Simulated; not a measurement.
# A two-dimensional sheet of AlPF₂ of the chair type: a line through an energy map, part 2 of 2

One line of a two-coordinate grid on a two-dimensional sheet of AlPF₂ of the chair type (4 atoms in the cell): thickness: height of F3 above F4, all heights scaled alike is varied, at lattice constant a of the sheet (both vectors scaled alike) = 3.840 Å.

DFT PBE+D3(BJ), scalar-relativistic, plane waves, PAW. The steps go on from the part before.

## (7) Point (3.840 Å, 4.035 Å)

input.yaml

```yaml
crystal:
  lattice:
    - [3.84, 0.0, 0.0]
    - [-1.92, 3.3255375505, 0.0]
    - [0.0, 0.0, 32.0]
  atoms:
    - { symbol: Al, position: [0.3333333333, 0.6666666667, 0.5125196201] }
    - { symbol: P, position: [0.6666666667, 0.3333333333, 0.489264356] }
    - { symbol: F, position: [0.3333333333, 0.6666666667, 0.5643424194] }
    - { symbol: F, position: [0.6666666667, 0.3333333333, 0.4382486694] }
  periodic: [true, true, false]
basis:
  ecutwfc: 420
kpoints:
  mp_grid: { grid: [9, 9, 1] }
hamiltonian:
  xc: pbe
  dispersion: d3bj
scf:
  occupations: { method: gaussian, width: 0.02 }
output:
  forces: true
  stress: true
  eigenvalues: true
```

Command:

```
$ dft run input.yaml --threads 1 --pin off --max-ram 3072MiB --backend cpu --events-out ev --progress --plain --runs-dir out
```

Log (excerpt; [...] marks lines left out):

```text
Warning: RAYON_NUM_THREADS=1 ignored (pool sized by the plan → 1); use --threads N
[...]
Pseudopotentials: kind: paw
Pseudopotential: Al, paw, valence charge 3, recommended cutoff 420 eV (normal), Al.paw
Pseudopotential: P, paw, valence charge 5, recommended cutoff 420 eV (normal), P.paw
Pseudopotential: F, paw, valence charge 7, recommended cutoff 420 eV (normal), F.paw
Functional definition: PBE
[...]
Crystal: 4 atoms, lattice volume = 408.642 Å³
Basis set: ecut = 420 eV, 7979 PW (Γ), exchange–correlation on 54×54×432 points (8 copies of the dense FFT grid, shifted against one another)
Bands: 15, of which v1, the nominal top of the filled ones, is band 11 counted from 1 (10 counted from 0)
Symmetry: 6 space group operations
Space group: P3m1 (ITA 156), of the structure as read, at distance tolerance 7.4e-5 Å
k-points: 12 of 81 (time reversal used)
[...]
SCF converged after 8 iterations
Free energy (F): -2911.712155 eV
[...]
E sigma→0 (E₀):  -2911.712155 eV
Fermi energy:    -6.876133 eV
[...]
--- Forces (eV/Å), atoms counted from 1 ---
  atom   1  Al     0.00000000    -0.00000000     0.42036687
  atom   2  P      0.00000000     0.00000000    -0.42525479
  atom   3  F      0.00000000    -0.00000000     0.01647435
  atom   4  F     -0.00000000     0.00000000    -0.01184501
[...]
--- 2D stress c σ (N/m, compression-positive) ---
        2.651395      -0.000000       0.000000
        0.000000       2.651395       0.000000
        0.000000       0.000000       0.000000
  P = ½ c Tr σ = 2.6514 N/m
--- Band table (eV; the first three rows and the last of 12) ---
  k-point 0: bands = ["-32.1019", "-29.4833", "-18.4213", "-14.1755", "-12.5995", "-12.5995", "-11.4842", "-10.3563", "-10.3563", "-7.4745", "-7.4745", "-6.2780", "-2.8890", "-2.1318", "-2.1318"]
[...]
  ° read free of the cell's end (the report's vacuum.weakly_bound_levels)
```

Run time: 8.8 s. Hardware: 1 thread of Intel Xeon Platinum 8488C (Sapphire Rapids), shared host; peak memory 0.49 GiB.

From the log: gap on the mesh 1.20 eV; ionisation potential 8.40 eV (top face), 6.54 eV (bottom face); electron affinity 7.21 eV (top face), 5.35 eV (bottom face).

## (8) The run at (3.840 Å, 4.123 Å)

input.yaml

```yaml
crystal:
  lattice:
    - [3.84, 0.0, 0.0]
    - [-1.92, 3.3255375505, 0.0]
    - [0.0, 0.0, 32.0]
  atoms:
    - { symbol: Al, position: [0.3333333333, 0.6666666667, 0.5127644079] }
    - { symbol: P, position: [0.6666666667, 0.3333333333, 0.4890019658] }
    - { symbol: F, position: [0.3333333333, 0.6666666667, 0.5657174194] }
    - { symbol: F, position: [0.6666666667, 0.3333333333, 0.4368736694] }
  periodic: [true, true, false]
basis:
  ecutwfc: 420
kpoints:
  mp_grid: { grid: [9, 9, 1] }
hamiltonian:
  xc: pbe
  dispersion: d3bj
scf:
  occupations: { method: gaussian, width: 0.02 }
output:
  forces: true
  stress: true
  eigenvalues: true
```

Command:

```
$ dft run input.yaml --threads 1 --pin off --max-ram 3072MiB --backend cpu --events-out ev --progress --plain --runs-dir out
```

Log (excerpt; [...] marks lines left out):

```text
[...]
SCF converged after 8 iterations
Free energy (F): -2911.682788 eV
[...]
E sigma→0 (E₀):  -2911.682788 eV
Fermi energy:    -7.087927 eV
[...]
--- Forces (eV/Å), atoms counted from 1 ---
  atom   1  Al     0.00000000    -0.00000000     1.11993651
  atom   2  P     -0.00000000     0.00000000    -1.12308864
  atom   3  F     -0.00000000    -0.00000000    -0.93944761
  atom   4  F      0.00000000     0.00000000     0.94277564
[...]
--- 2D stress c σ (N/m, compression-positive) ---
        2.491456       0.000000       0.000000
        0.000000       2.491456       0.000000
        0.000000       0.000000       0.000000
  P = ½ c Tr σ = 2.4915 N/m
--- Band table (eV; the first three rows and the last of 12) ---
  k-point 0: bands = ["-31.8911", "-29.4487", "-18.5806", "-14.1611", "-12.4597", "-12.4597", "-11.5279", "-10.3382", "-10.3382", "-7.6965", "-7.6965", "-6.4796", "-3.2401", "-2.3247", "-2.3247"]
[...]
```

Run time: 7.9 s. Hardware: 1 thread of Intel Xeon Platinum 8488C (Sapphire Rapids), shared host; peak memory 0.49 GiB.

Read from this run: gap on the mesh 1.22 eV; ionisation potential 8.59 eV (top face), 6.81 eV (bottom face); electron affinity 7.37 eV (top face), 5.59 eV (bottom face).

## (9) Point (3.840 Å, 4.210 Å)

input.yaml

```yaml
crystal:
  lattice:
    - [3.84, 0.0, 0.0]
    - [-1.92, 3.3255375505, 0.0]
    - [0.0, 0.0, 32.0]
  atoms:
    - { symbol: Al, position: [0.3333333333, 0.6666666667, 0.513006414] }
    - { symbol: P, position: [0.6666666667, 0.3333333333, 0.4887425573] }
    - { symbol: F, position: [0.3333333333, 0.6666666667, 0.5670767944] }
    - { symbol: F, position: [0.6666666667, 0.3333333333, 0.4355142944] }
  periodic: [true, true, false]
basis:
  ecutwfc: 420
kpoints:
  mp_grid: { grid: [9, 9, 1] }
hamiltonian:
  xc: pbe
  dispersion: d3bj
scf:
  occupations: { method: gaussian, width: 0.02 }
output:
  forces: true
  stress: true
  eigenvalues: true
```

Command:

```
$ dft run input.yaml --threads 1 --pin off --max-ram 3072MiB --backend cpu --events-out ev --progress --plain --runs-dir out
```

Log (excerpt; [...] marks lines left out):

```text
[...]
SCF converged after 8 iterations
Free energy (F): -2911.588432 eV
[...]
E sigma→0 (E₀):  -2911.588432 eV
Fermi energy:    -7.295725 eV
[...]
--- Forces (eV/Å), atoms counted from 1 ---
  atom   1  Al     0.00000000    -0.00000000     1.66290155
  atom   2  P     -0.00000000     0.00000000    -1.66320734
  atom   3  F     -0.00000000    -0.00000000    -1.72033631
  atom   4  F      0.00000000     0.00000000     1.72078962
[...]
--- 2D stress c σ (N/m, compression-positive) ---
        2.347540       0.000000       0.000000
        0.000000       2.347540       0.000000
        0.000000       0.000000       0.000000
  P = ½ c Tr σ = 2.3475 N/m
--- Band table (eV; the first three rows and the last of 12) ---
  k-point 0: bands = ["-31.6998", "-29.4151", "-18.7372", "-14.1409", "-12.3315", "-12.3315", "-11.5655", "-10.3210", "-10.3210", "-7.9051", "-7.9051", "-6.6865", "-3.5715", "-2.5099", "-2.5099"]
[...]
```

Wall time 6.6 s (1 thread of Intel Xeon Platinum 8488C (Sapphire Rapids), shared host); peak memory 0.49 GiB.

This gives gap on the mesh 1.22 eV; ionisation potential 8.76 eV (top face), 7.05 eV (bottom face); electron affinity 7.54 eV (top face), 5.83 eV (bottom face).

## (10) The run at (3.840 Å, 4.298 Å)

input.yaml

```yaml
crystal:
  lattice:
    - [3.84, 0.0, 0.0]
    - [-1.92, 3.3255375505, 0.0]
    - [0.0, 0.0, 32.0]
  atoms:
    - { symbol: Al, position: [0.3333333333, 0.6666666667, 0.5132512017] }
    - { symbol: P, position: [0.6666666667, 0.3333333333, 0.4884801671] }
    - { symbol: F, position: [0.3333333333, 0.6666666667, 0.5684517944] }
    - { symbol: F, position: [0.6666666667, 0.3333333333, 0.4341392944] }
  periodic: [true, true, false]
basis:
  ecutwfc: 420
kpoints:
  mp_grid: { grid: [9, 9, 1] }
hamiltonian:
  xc: pbe
  dispersion: d3bj
scf:
  occupations: { method: gaussian, width: 0.02 }
output:
  forces: true
  stress: true
  eigenvalues: true
```

Command:

```
$ dft run input.yaml --threads 1 --pin off --max-ram 3072MiB --backend cpu --events-out ev --progress --plain --runs-dir out
```

Log (excerpt; [...] marks lines left out):

```text
[...]
SCF converged after 8 iterations
Free energy (F): -2911.438156 eV
[...]
E sigma→0 (E₀):  -2911.438156 eV
Fermi energy:    -7.504057 eV
[...]
--- Forces (eV/Å), atoms counted from 1 ---
  atom   1  Al     0.00000000    -0.00000000     2.08587909
  atom   2  P     -0.00000000     0.00000000    -2.08271080
  atom   3  F     -0.00000000    -0.00000000    -2.36919908
  atom   4  F      0.00000000    -0.00000000     2.36594901
[...]
--- 2D stress c σ (N/m, compression-positive) ---
        2.214260      -0.000000       0.000000
        0.000000       2.214260       0.000000
        0.000000       0.000000       0.000000
  P = ½ c Tr σ = 2.2143 N/m
--- Band table (eV; the first three rows and the last of 12) ---
  k-point 0: bands = ["-31.5227", "-29.3825", "-18.8930", "-14.1158", "-12.2112", "-12.2112", "-11.5986", "-10.3044", "-10.3044", "-8.1052", "-8.1052", "-6.9032", "-3.8875", "-2.6910", "-2.6909"]
[...]
```

Run time: 8 s. Hardware: 1 thread of Intel Xeon Platinum 8488C (Sapphire Rapids), shared host; peak memory 0.48 GiB.

From the log: gap on the mesh 1.20 eV; ionisation potential 8.92 eV (top face), 7.29 eV (bottom face); electron affinity 7.72 eV (top face), 6.09 eV (bottom face).

## (11) Results

What follows sums up all 2 parts.

```
thickness: height of F3 above F4, all heights scaled alike (Å)  step  energy (meV/atom)  slope (meV/atom per Å)  band gap on the k-mesh (eV)
                                                         3.773     3                112                    −914                        1.030
                                                         3.860     4                 49                    −564                        1.102
                                                         3.948     6                 12                    −268                        1.158
                                                         4.035     7                  0                     −23                        1.196
                                                         4.123     8                  7                     184                        1.217
                                                         4.210     9                 31                     353                        1.219
                                                         4.298    10                 68                     496                        1.202
```

Energies count from the lowest point of the line. Slopes come from the forces (and the stress, where the cell changes), not from differences of energies.

```csv
run,outcome
"step 5, run with ecutrho_ratio 9, basis.precision f64, eigensolver.kind davidson (against step 4)",0.0 meV/atom
```

**Reading.** Along the line the energy is lowest at 4.035 Å. Energies and slopes round the minimum, fitted together, put the minimum at 4.0442 Å, with a curvature of about 2500 meV/atom per Å². The well is lopsided: two grid steps out, the energy rises by 49 meV/atom towards smaller values and 31 meV/atom towards larger ones. The highest point computed, at 3.773 Å, lies 112 meV/atom above the lowest. This is one cut through a surface in two coordinates; the map's lowest point lies off it.

These are semilocal Kohn-Sham gaps, which aren't the measured quantity. Such gaps usually fall short of the measured ones.
